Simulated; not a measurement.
# Lithium, beta-Sn type under PBE: structure, energy and stiffness, part 2 of 2

The plan for lithium in the beta-Sn type structure: relax it, solve it on a dense k-mesh, switch on spin-orbit coupling, then scale the cell to 7 volumes from 88 to 112 % of the relaxed one and try a fit of the equation of state. The k-meshes are 12×12×8 for the relaxation; 22×22×11 for the dense run; 13×13×7 for spin-orbit coupling; 15×15×7 for the volumes.

DFT, PBE, plane waves (420 eV) with PAW, scalar-relativistic.

### 4 Spin-orbit coupling switched on

Contents of input.yaml:

```yaml
crystal:
  lattice:
    - [-2.0547380846, 1.6912937511, 1.5115124172]
    - [1.6912937511, -2.0547380846, 1.5115124172]
    - [3.8372343903, 3.8372343903, -2.1771613797]
  atoms:
    - { symbol: Li, position: [0.9578182042, 0.0421817958, 1.0] }
    - { symbol: Li, position: [0.7921817958, 0.2078182042, 0.5] }
hamiltonian:
  xc: pbe
  pseudopotentials:
    kind: paw_fr
    paw:
      Li: "pseudopotentials/Li.paw"
basis:
  ecutwfc: 420
  fft_grid_basis: typed
kpoints:
  mp_grid: { grid: [13, 13, 7], shift: [0, 0, 0] }
magnetization:
  noncollinear: true
  spin_orbit: true
scf:
  occupations: { method: fermi_dirac, width: 0.1 }
```

Command:

```sh
dft run input.yaml --threads 1 --pin off --max-ram 3584MiB --backend cpu --events-out ev --progress --plain --runs-dir out
```

Output, cut to the lines that bear on the results:

```text
[...]
Pseudopotentials: kind: paw_fr
Pseudopotential: Li, paw_fr, valence charge 3, recommended cutoff 420 eV (normal), <dir>
Functional definition: PBE
[...]
non-collinear run that drives no moment, with spin-orbit: no starting moment large enough to seed its density (crystal.atoms[].spin), no starting occupations that ask for one, no magnetisation constraint and no magnetic field, so the semilocal B_xc is pinned to zero
Crystal: 2 atoms, lattice volume = 40.490 Å³
Basis set: ecut = 420 eV, 785 PW (Γ)
Bands: 14, of which v1, the nominal top of the filled ones, is band 6 counted from 1 (5 counted from 0)
Symmetry: 4 space group operations + 4 with time reversal
Magnetic group: BNS 15.86 (UNI 93), of the structure as read, at distance tolerance 3.4e-5 Å
k-points: 322 of 1183
Projection manifold: j_resolved (fully-relativistic pseudo-atomic orbitals)
[...]
SCF iter   1: F=—  HF=-409.401676 eV  |F-HF|=—  |Δ(HF+E_count)|=         —  Δρ=3.82e-3  dr2=7.34e-3  dr2_m=0.00e0 (ungated)  ethr=3.10e-3  |M|=0.00e0 ∫|m|=0.00e0 μB  |m|>n=0.0e0 m-floor=0.0e0 τ_xc=0.0e0  β_m=0.30  ⟨swp⟩=4.1  Hψ=10681  notcnv=0  defer=12
[...]
SCF iter   5: F=-409.388744 eV  HF=-409.388744 eV  |F-HF|=1.29e-7  |Δ(HF+E_count)|=   2.09e-7  Δρ=2.23e-6  dr2=1.22e-9  dr2_m=0.00e0 (ungated)  ethr=1.30e-9  |M|=0.00e0 ∫|m|=0.00e0 μB  |m|>n=0.0e0 m-floor=0.0e0 τ_xc=0.0e0  ⟨swp⟩=2.0  Hψ=4212  notcnv=0
[...]
SCF converged after 5 iterations
Magnetization: |M| = 0.0000 μB,  M = (+0.0000, +0.0000, +0.0000) μB
Absolute magnetization: 0.0000 μB (∫|m|)
  site 0: m = (+0.0000, +0.0000, +0.0000) μB, |m| = 0.0000 μB  (R = 1.26 Å)
  site 1: m = (+0.0000, +0.0000, +0.0000) μB, |m| = 0.0000 μB  (R = 1.26 Å)
Free energy (F): -409.388744 eV
[...]
E sigma→0 (E₀):  -409.371683 eV
Entropy (-TS):   -0.034122 eV (-17.061 meV/atom)
Fermi energy:    1.024407 eV
[...]
```

It took 16 s on 1 thread of Intel Xeon Platinum 8259CL at 2.50GHz (Skylake/Cascade Lake), shared host; peak memory 0.68 GiB.

With and without spin-orbit coupling:

```csv
,scalar-relativistic,with spin-orbit coupling
k-mesh,22×22×11,13×13×7
gap on the mesh,none (levels filled in part),none (levels filled in part)
```

The meshes differ, so small differences between the columns need not come from spin-orbit coupling.

### 5 Equation of state: 88 %

Contents of input.yaml:

```yaml
crystal:
  lattice:
    - [-1.9690225719, 1.6207396926, 1.448458122]
    - [1.6207396926, -1.9690225719, 1.448458122]
    - [3.6771602108, 3.6771602108, -2.0863388533]
  atoms:
    - { symbol: Li, position: [0.9578182042, 0.0421817958, 1.0] }
    - { symbol: Li, position: [0.7921817958, 0.2078182042, 0.5] }
hamiltonian:
  xc: pbe
  pseudopotentials:
    kind: paw
    paw:
      Li: "pseudopotentials/Li.paw"
basis:
  ecutwfc: 420
  fft_grid_basis: typed
kpoints:
  mp_grid: { grid: [15, 15, 7], shift: [0, 0, 0] }
magnetization:
  spin_polarized: false
scf:
  occupations: { method: fermi_dirac, width: 0.1 }
  lower_state_search: "off"
output:
  stress: true
```

Command:

```sh
dft run input.yaml --threads 1 --pin off --max-ram 3584MiB --backend cpu --events-out ev --progress --plain --runs-dir out
```

Output, cut to the lines that bear on the results:

```text
[...]
[... 3 set-up lines as earlier in the session ...]
[...]
Crystal: 2 atoms, lattice volume = 35.631 Å³
Basis set: ecut = 420 eV, 699 PW (Γ)
Bands: 7, of which v1, the nominal top of the filled ones, is band 3 counted from 1 (2 counted from 0)
[... 1 set-up line as earlier in the session ...]
Space group: C2/c (ITA 15), of the structure as read, at distance tolerance 3.3e-5 Å
k-points: 424 of 1575
[...]
SCF iter   1: F=—  HF=-409.360620 eV  |F-HF|=—  |Δ(HF+E_count)|=         —  Δρ=2.60e-4  dr2=2.70e-5  ethr=1.77e-3  ⟨swp⟩=4.0  Hψ=20306  notcnv=0
[...]
SCF iter   6: F=-409.360600 eV  HF=-409.360600 eV  |F-HF|=5.68e-14  |Δ(HF+E_count)|=  7.39e-13  Δρ=8.69e-9  dr2=2.49e-14  ethr=1.00e-12  ⟨swp⟩=1.0  Hψ=7208  notcnv=0
[...]
SCF converged after 6 iterations
Free energy (F): -409.360600 eV
[...]
E sigma→0 (E₀):  -409.344552 eV
Entropy (-TS):   -0.032097 eV (-16.048 meV/atom)
Fermi energy:    1.445242 eV
[...]
--- Stress (GPa, compression-positive) ---
        2.241510       0.115346       0.016957
        0.115346       2.241510       0.016957
        0.016957       0.016957       2.102609
  P = ⅓ Tr σ = 2.1952 GPa (21.952 kbar)
```

It took 8.2 s on 1 thread of Intel Xeon Platinum 8259CL at 2.50GHz (Skylake/Cascade Lake), shared host; peak memory 0.59 GiB.

### 6 Equation of state: 92 %

input.yaml, as its differences from that of step 5:

```diff
@@ -2,5 +2,5 @@
   lattice:
-    - [-1.9690225719, 1.6207396926, 1.448458122]
-    - [1.6207396926, -1.9690225719, 1.448458122]
-    - [3.6771602108, 3.6771602108, -2.0863388533]
+    - [-1.9984153019, 1.6449334042, 1.4700800877]
+    - [1.6449334042, -1.9984153019, 1.4700800877]
+    - [3.7320512916, 3.7320512916, -2.1174828308]
   atoms:
@@ -26 +26,5 @@
   stress: true
+  write_density: true
+  write_potential: true
+  elf: true
+  volumetric_format: npy
```

Command:

```sh
dft run input.yaml --threads 1 --pin off --max-ram 3584MiB --backend cpu --events-out ev --progress --plain --runs-dir out
```

Output, cut to the lines that bear on the results:

```text
[...]
[... 3 set-up lines as earlier in the session ...]
[...]
Crystal: 2 atoms, lattice volume = 37.251 Å³
Basis set: ecut = 420 eV, 709 PW (Γ)
Bands: 7, of which v1, the nominal top of the filled ones, is band 3 counted from 1 (2 counted from 0)
[... 2 set-up lines as earlier in the session ...]
k-points: 424 of 1575
[...]
SCF iter   1: F=—  HF=-409.378326 eV  |F-HF|=—  |Δ(HF+E_count)|=         —  Δρ=2.57e-4  dr2=2.90e-5  ethr=1.77e-3  ⟨swp⟩=4.0  Hψ=20435  notcnv=0
[...]
SCF iter   6: F=-409.378303 eV  HF=-409.378303 eV  |F-HF|=5.68e-14  |Δ(HF+E_count)|=  1.47e-11  Δρ=1.99e-8  dr2=1.05e-13  ethr=1.00e-12  ⟨swp⟩=3.0  Hψ=9914  notcnv=0
[...]
SCF converged after 6 iterations
Free energy (F): -409.378303 eV
[...]
E sigma→0 (E₀):  -409.362074 eV
Entropy (-TS):   -0.032458 eV (-16.229 meV/atom)
Fermi energy:    1.289125 eV
[...]
--- Stress (GPa, compression-positive) ---
        1.375104       0.103230       0.013270
        0.103230       1.375104       0.013270
        0.013270       0.013270       1.249690
  P = ⅓ Tr σ = 1.3333 GPa (13.333 kbar)
--- Band table (eV; the first three rows and the last of 424) ---
  k-point 0: bands = ["-45.0706", "-45.0452", "-2.3780", "1.2707", "4.5246", "14.4490", "14.5021"]
[...]
```

It took 13 s on 1 thread of Intel Xeon Platinum 8259CL at 2.50GHz (Skylake/Cascade Lake), shared host; peak memory 0.59 GiB.

Axes a, b and c in the maps are those of this run's conventional cell (a, b, c = 2.982, 5.152, 4.848 Å).

Density in a lattice plane of the grid's cell (edges 5.15 and 4.85 Å, at 0.000 of the third edge), which holds Li.

Ten even steps from '0' (0.05 e/Å³) to '9' (8.57 e/Å³):
```
464100000000000000000001
010000000000000000000000
000000000000000000000000
000000000000000000000000
000000000000000000000000
000000000000000000000000
000000000000000000000000
000000000000000145410000
000000000000000279720000
000000000000000145410000
000000000000000000000000
000000000000000000000000
000000000000000000000000
000000000000000000000000
000000000000000000000000
010000000000000000000000
464100000000000000000001
797200000000000000000002
```
Columns run along the first of these edges and rows up along the second, over one cell in 24 and 18 even steps from the bottom left corner. Atoms in the plane (fractional): Li at (0.04, 1.00), Li at (0.71, 0.50).

ELF in the same plane.

Ten even steps from ' ' (0.02) to '@' (1.00):
```
@@@@%%++    ::==********++++++++++**++==::    ++
::==::    ..--++************++********++--..    
        ..--++****####****************++==--..  
......::==++****########****++++++==++++++==--::
++==++++++****########****++==::......::--==++++
****************####****++--..          ..--==++
********++************++--..    ::--::    ..--++
++****++++++++********++::    ==%%@@%%==    ::==
++**++++++++++++******==..  ..##@@@@@@**..  ..==
++****++++++++********++::    ==%%@@%%==    ::==
********++************++--..    ::--::    ..--++
****************####****++--..          ..--==++
++==++++++****########****++==::......::--==++++
......::==++****########****++++++==++++++==--::
        ..--++****####****************++==--..  
::==::    ..--++************++********++--..    
@@@@%%++    ::==********++++++++++**++==::    ++
@@@@@@##::  ..==******++++++++++++++++==..  ..##
```
Columns run along the first of these edges and rows up along the second, over one cell in 24 and 18 even steps from the bottom left corner. Atoms in the plane (fractional): Li at (0.04, 1.00), Li at (0.71, 0.50).

Both are smooth fields of the valence electrons: close to the nuclei they are not physical.

Outside the cores ELF peaks at 0.73 between the atoms, 2.1 Å from Li.

### 7 Equation of state: 96 %

input.yaml, as its differences from that of step 6:

```diff
@@ -2,5 +2,5 @@
   lattice:
-    - [-1.9984153019, 1.6449334042, 1.4700800877]
-    - [1.6449334042, -1.9984153019, 1.4700800877]
-    - [3.7320512916, 3.7320512916, -2.1174828308]
+    - [-2.0269679495, 1.6684356281, 1.4910840696]
+    - [1.6684356281, -2.0269679495, 1.4910840696]
+    - [3.7853735142, 3.7853735142, -2.1477366729]
   atoms:
```

Command:

```sh
dft run input.yaml --threads 1 --pin off --max-ram 3584MiB --backend cpu --events-out ev --progress --plain --runs-dir out
```

Output, cut to the lines that bear on the results:

```text
[...]
[... 3 set-up lines as earlier in the session ...]
[...]
Crystal: 2 atoms, lattice volume = 38.870 Å³
Basis set: ecut = 420 eV, 741 PW (Γ)
Bands: 7, of which v1, the nominal top of the filled ones, is band 3 counted from 1 (2 counted from 0)
[... 2 set-up lines as earlier in the session ...]
k-points: 424 of 1575
[...]
SCF iter   1: F=—  HF=-409.388071 eV  |F-HF|=—  |Δ(HF+E_count)|=         —  Δρ=2.19e-4  dr2=2.17e-5  ethr=1.77e-3  ⟨swp⟩=4.0  Hψ=20381  notcnv=0
[...]
SCF iter   6: F=-409.388037 eV  HF=-409.388037 eV  |F-HF|=5.68e-14  |Δ(HF+E_count)|=  2.06e-11  Δρ=2.95e-8  dr2=1.62e-13  ethr=1.00e-12  ⟨swp⟩=2.9  Hψ=9941  notcnv=0
[...]
SCF converged after 6 iterations
Free energy (F): -409.388037 eV
[...]
E sigma→0 (E₀):  -409.371633 eV
Entropy (-TS):   -0.032808 eV (-16.404 meV/atom)
Fermi energy:    1.145318 eV
[...]
--- Stress (GPa, compression-positive) ---
        0.650934       0.092918       0.010224
        0.092918       0.650934       0.010224
        0.010224       0.010224       0.537500
  P = ⅓ Tr σ = 0.6131 GPa (6.131 kbar)
--- Band table (eV; the first three rows and the last of 424) ---
  k-point 0: bands = ["-45.2842", "-45.2626", "-2.4682", "1.1452", "4.2328", "13.9201", "13.9716"]
[...]
```

Run time: 12 s. Hardware: 1 thread of Intel Xeon Platinum 8259CL at 2.50GHz (Skylake/Cascade Lake), shared host; peak memory 0.59 GiB.

### 8 Equation of state: 100 %

input.yaml, as its differences from that of step 7:

```diff
@@ -2,5 +2,5 @@
   lattice:
-    - [-2.0269679495, 1.6684356281, 1.4910840696]
-    - [1.6684356281, -2.0269679495, 1.4910840696]
-    - [3.7853735142, 3.7853735142, -2.1477366729]
+    - [-2.0547380846, 1.6912937511, 1.5115124172]
+    - [1.6912937511, -2.0547380846, 1.5115124172]
+    - [3.8372343903, 3.8372343903, -2.1771613797]
   atoms:
@@ -26,5 +26 @@
   stress: true
-  write_density: true
-  write_potential: true
-  elf: true
-  volumetric_format: npy
```

Command:

```sh
dft run input.yaml --threads 1 --pin off --max-ram 3584MiB --backend cpu --events-out ev --progress --plain --runs-dir out
```

Output, cut to the lines that bear on the results:

```text
[...]
[... 3 set-up lines as earlier in the session ...]
[...]
Crystal: 2 atoms, lattice volume = 40.490 Å³
Basis set: ecut = 420 eV, 785 PW (Γ)
Bands: 7, of which v1, the nominal top of the filled ones, is band 3 counted from 1 (2 counted from 0)
[... 2 set-up lines as earlier in the session ...]
k-points: 424 of 1575
[...]
SCF iter   1: F=—  HF=-409.391139 eV  |F-HF|=—  |Δ(HF+E_count)|=         —  Δρ=1.77e-4  dr2=1.38e-5  ethr=1.77e-3  ⟨swp⟩=4.0  Hψ=20313  notcnv=0
[...]
SCF iter   6: F=-409.391094 eV  HF=-409.391094 eV  |F-HF|=5.68e-13  |Δ(HF+E_count)|=  4.21e-11  Δρ=5.17e-8  dr2=3.56e-13  ethr=1.00e-12  ⟨swp⟩=1.0  Hψ=8154  notcnv=0
[...]
SCF converged after 6 iterations
Free energy (F): -409.391094 eV
[...]
E sigma→0 (E₀):  -409.374520 eV
Entropy (-TS):   -0.033148 eV (-16.574 meV/atom)
Fermi energy:    1.012392 eV
[...]
--- Stress (GPa, compression-positive) ---
        0.043761       0.083760       0.007762
        0.083760       0.043761       0.007762
        0.007762       0.007762      -0.059486
  P = ⅓ Tr σ = 0.0093 GPa (0.093 kbar)
```

Run time: 8.2 s. Hardware: 1 thread of Intel Xeon Platinum 8259CL at 2.50GHz (Skylake/Cascade Lake), shared host; peak memory 0.59 GiB.

### 9 Equation of state: 104 %

input.yaml, as its differences from that of step 8:

```diff
@@ -2,5 +2,5 @@
   lattice:
-    - [-2.0547380846, 1.6912937511, 1.5115124172]
-    - [1.6912937511, -2.0547380846, 1.5115124172]
-    - [3.8372343903, 3.8372343903, -2.1771613797]
+    - [-2.0817772128, 1.7135501686, 1.5314030195]
+    - [1.7135501686, -2.0817772128, 1.5314030195]
+    - [3.8877301072, 3.8877301072, -2.2058115255]
   atoms:
@@ -26 +26,5 @@
   stress: true
+  write_density: true
+  write_potential: true
+  elf: true
+  volumetric_format: npy
```

Command:

```sh
dft run input.yaml --threads 1 --pin off --max-ram 3584MiB --backend cpu --events-out ev --progress --plain --runs-dir out
```

Output, cut to the lines that bear on the results:

```text
[...]
[... 3 set-up lines as earlier in the session ...]
[...]
Crystal: 2 atoms, lattice volume = 42.110 Å³
Basis set: ecut = 420 eV, 829 PW (Γ)
Bands: 7, of which v1, the nominal top of the filled ones, is band 3 counted from 1 (2 counted from 0)
[... 1 set-up line as earlier in the session ...]
Space group: C2/c (ITA 15), of the structure as read, at distance tolerance 3.5e-5 Å
k-points: 424 of 1575
[...]
SCF iter   1: F=—  HF=-409.388595 eV  |F-HF|=—  |Δ(HF+E_count)|=         —  Δρ=1.67e-4  dr2=1.20e-5  ethr=1.77e-3  ⟨swp⟩=4.0  Hψ=20310  notcnv=0
[...]
SCF iter   6: F=-409.388550 eV  HF=-409.388550 eV  |F-HF|=1.59e-12  |Δ(HF+E_count)|=  5.92e-11  Δρ=6.67e-8  dr2=5.04e-13  ethr=1.00e-12  ⟨swp⟩=2.8  Hψ=9921  notcnv=0
[...]
SCF converged after 6 iterations
Free energy (F): -409.388550 eV
[...]
E sigma→0 (E₀):  -409.371809 eV
Entropy (-TS):   -0.033480 eV (-16.740 meV/atom)
Fermi energy:    0.889150 eV
[...]
--- Stress (GPa, compression-positive) ---
       -0.466867       0.075719       0.005742
        0.075719      -0.466867       0.005742
        0.005742       0.005742      -0.561173
  P = ⅓ Tr σ = -0.4983 GPa (-4.983 kbar)
--- Band table (eV; the first three rows and the last of 424) ---
  k-point 0: bands = ["-45.6761", "-45.6604", "-2.6200", "0.9215", "3.7145", "12.9681", "13.0167"]
[...]
```

Run time: 12 s. Hardware: 1 thread of Intel Xeon Platinum 8259CL at 2.50GHz (Skylake/Cascade Lake), shared host; peak memory 0.6 GiB.

### 10 Equation of state: 108 %

input.yaml, as its differences from that of step 9:

```diff
@@ -2,5 +2,5 @@
   lattice:
-    - [-2.0817772128, 1.7135501686, 1.5314030195]
-    - [1.7135501686, -2.0817772128, 1.5314030195]
-    - [3.8877301072, 3.8877301072, -2.2058115255]
+    - [-2.1081316209, 1.7352429799, 1.550789926]
+    - [1.7352429799, -2.1081316209, 1.550789926]
+    - [3.9369471055, 3.9369471055, -2.2337361548]
   atoms:
@@ -26,5 +26 @@
   stress: true
-  write_density: true
-  write_potential: true
-  elf: true
-  volumetric_format: npy
```

Command:

```sh
dft run input.yaml --threads 1 --pin off --max-ram 3584MiB --backend cpu --events-out ev --progress --plain --runs-dir out
```

Output, cut to the lines that bear on the results:

```text
[...]
[... 3 set-up lines as earlier in the session ...]
[...]
Crystal: 2 atoms, lattice volume = 43.729 Å³
Basis set: ecut = 420 eV, 845 PW (Γ)
Bands: 7, of which v1, the nominal top of the filled ones, is band 3 counted from 1 (2 counted from 0)
[... 2 set-up lines as earlier in the session ...]
k-points: 424 of 1575
[...]
SCF iter   1: F=—  HF=-409.381327 eV  |F-HF|=—  |Δ(HF+E_count)|=         —  Δρ=1.87e-4  dr2=1.54e-5  ethr=1.77e-3  ⟨swp⟩=4.0  Hψ=20371  notcnv=0
[...]
SCF iter   6: F=-409.381285 eV  HF=-409.381285 eV  |F-HF|=2.73e-12  |Δ(HF+E_count)|=  8.78e-11  Δρ=8.93e-8  dr2=9.43e-13  ethr=1.00e-12  ⟨swp⟩=1.0  Hψ=8058  notcnv=0
[...]
SCF converged after 6 iterations
Free energy (F): -409.381285 eV
[...]
E sigma→0 (E₀):  -409.364382 eV
Entropy (-TS):   -0.033806 eV (-16.903 meV/atom)
Fermi energy:    0.774556 eV
[...]
--- Stress (GPa, compression-positive) ---
       -0.897151       0.068806       0.004208
        0.068806      -0.897151       0.004208
        0.004208       0.004208      -0.983834
  P = ⅓ Tr σ = -0.9260 GPa (-9.260 kbar)
```

It took 12 s on 1 thread of Intel Xeon Platinum 8259CL at 2.50GHz (Skylake/Cascade Lake), shared host; peak memory 0.61 GiB.

### 11 Equation of state: 112 %

input.yaml, as its differences from that of step 10:

```diff
@@ -2,5 +2,5 @@
   lattice:
-    - [-2.1081316209, 1.7352429799, 1.550789926]
-    - [1.7352429799, -2.1081316209, 1.550789926]
-    - [3.9369471055, 3.9369471055, -2.2337361548]
+    - [-2.133843077, 1.7564065654, 1.5697038623]
+    - [1.7564065654, -2.133843077, 1.5697038623]
+    - [3.9849633878, 3.9849633878, -2.2609795246]
   atoms:
```

Command:

```sh
dft run input.yaml --threads 1 --pin off --max-ram 3584MiB --backend cpu --events-out ev --progress --plain --runs-dir out
```

Output, cut to the lines that bear on the results:

```text
[...]
[... 3 set-up lines as earlier in the session ...]
[...]
Crystal: 2 atoms, lattice volume = 45.349 Å³
Basis set: ecut = 420 eV, 893 PW (Γ)
Bands: 7, of which v1, the nominal top of the filled ones, is band 3 counted from 1 (2 counted from 0)
[... 1 set-up line as earlier in the session ...]
Space group: C2/c (ITA 15), of the structure as read, at distance tolerance 3.6e-5 Å
k-points: 424 of 1575
[...]
SCF iter   1: F=—  HF=-409.370096 eV  |F-HF|=—  |Δ(HF+E_count)|=         —  Δρ=2.21e-4  dr2=2.22e-5  ethr=1.77e-3  ⟨swp⟩=4.0  Hψ=20403  notcnv=0
[...]
SCF iter   6: F=-409.370048 eV  HF=-409.370048 eV  |F-HF|=3.41e-13  |Δ(HF+E_count)|=  3.81e-12  Δρ=4.10e-8  dr2=8.91e-13  ethr=1.00e-12  ⟨swp⟩=1.0  Hψ=7208  notcnv=0
[...]
SCF converged after 6 iterations
Free energy (F): -409.370048 eV
[...]
E sigma→0 (E₀):  -409.352985 eV
Entropy (-TS):   -0.034127 eV (-17.064 meV/atom)
Fermi energy:    0.667725 eV
[...]
--- Stress (GPa, compression-positive) ---
       -1.260363       0.062549       0.002849
        0.062549      -1.260363       0.002849
        0.002849       0.002849      -1.340077
  P = ⅓ Tr σ = -1.2869 GPa (-12.869 kbar)
```

It took 8.1 s on 1 thread of Intel Xeon Platinum 8259CL at 2.50GHz (Skylake/Cascade Lake), shared host; peak memory 0.6 GiB.

### 12 The equation of state

The cell was scaled evenly, with its shape and the fractional positions fixed.

```csv
V (Å³/atom),E − E₀ (meV/atom),P from the stress (GPa),P from the fit (GPa)
17.816,15.0,2.20,2.18
18.625,6.2,1.33,1.32
19.435,1.4,0.61,0.60
20.245,0.0,0.01,-0.01
21.055,1.4,-0.50,-0.52
21.865,5.1,-0.93,-0.94
22.674,10.8,-1.29,-1.30
```

A third-order Birch-Murnaghan fit gives V₀ = 20.234 Å³/atom, B₀ = 13.9 GPa and B₀′ = 3.3; it misses no point by more than 0.01 meV/atom.

### 13 What came out

What follows sums up all 2 parts.

```
                      quantity                                  value
space group (spins left aside)                          Cmcm (No. 63)
             conventional cell  a = 3.066 Å, b = 5.298 Å, c = 4.985 Å
                        volume                         20.245 Å³/atom
             shortest distance                                3.052 Å
               gap on the mesh           none (levels filled in part)
               relative to bcc                            -2 meV/atom
                   V₀, B₀, B₀′          20.234 Å³/atom, 13.9 GPa, 3.3
```

What this shows: From the guessed start the volume shrank by 10.8 % in 24 steps. What began as beta-Sn type has relaxed into hcp. What follows belongs to that structure, not to the type named at the start. The mesh has less symmetry than the lattice, which may have let the distortion in. It lies 2 meV/atom below the element's reference form at the same level (bcc, from a run of its own), within what mesh and smearing can decide. No gap shows: it is a metal or semimetal at this level. The total energy of the spin-orbit run (on a coarser mesh) lies +2 meV/atom from the scalar one; mesh and treatment of the core enter this figure, so it is no spin-orbit energy. B₀ comes out at 13.9 GPa, a soft solid; letting shape and positions relax at each volume could only lower it.
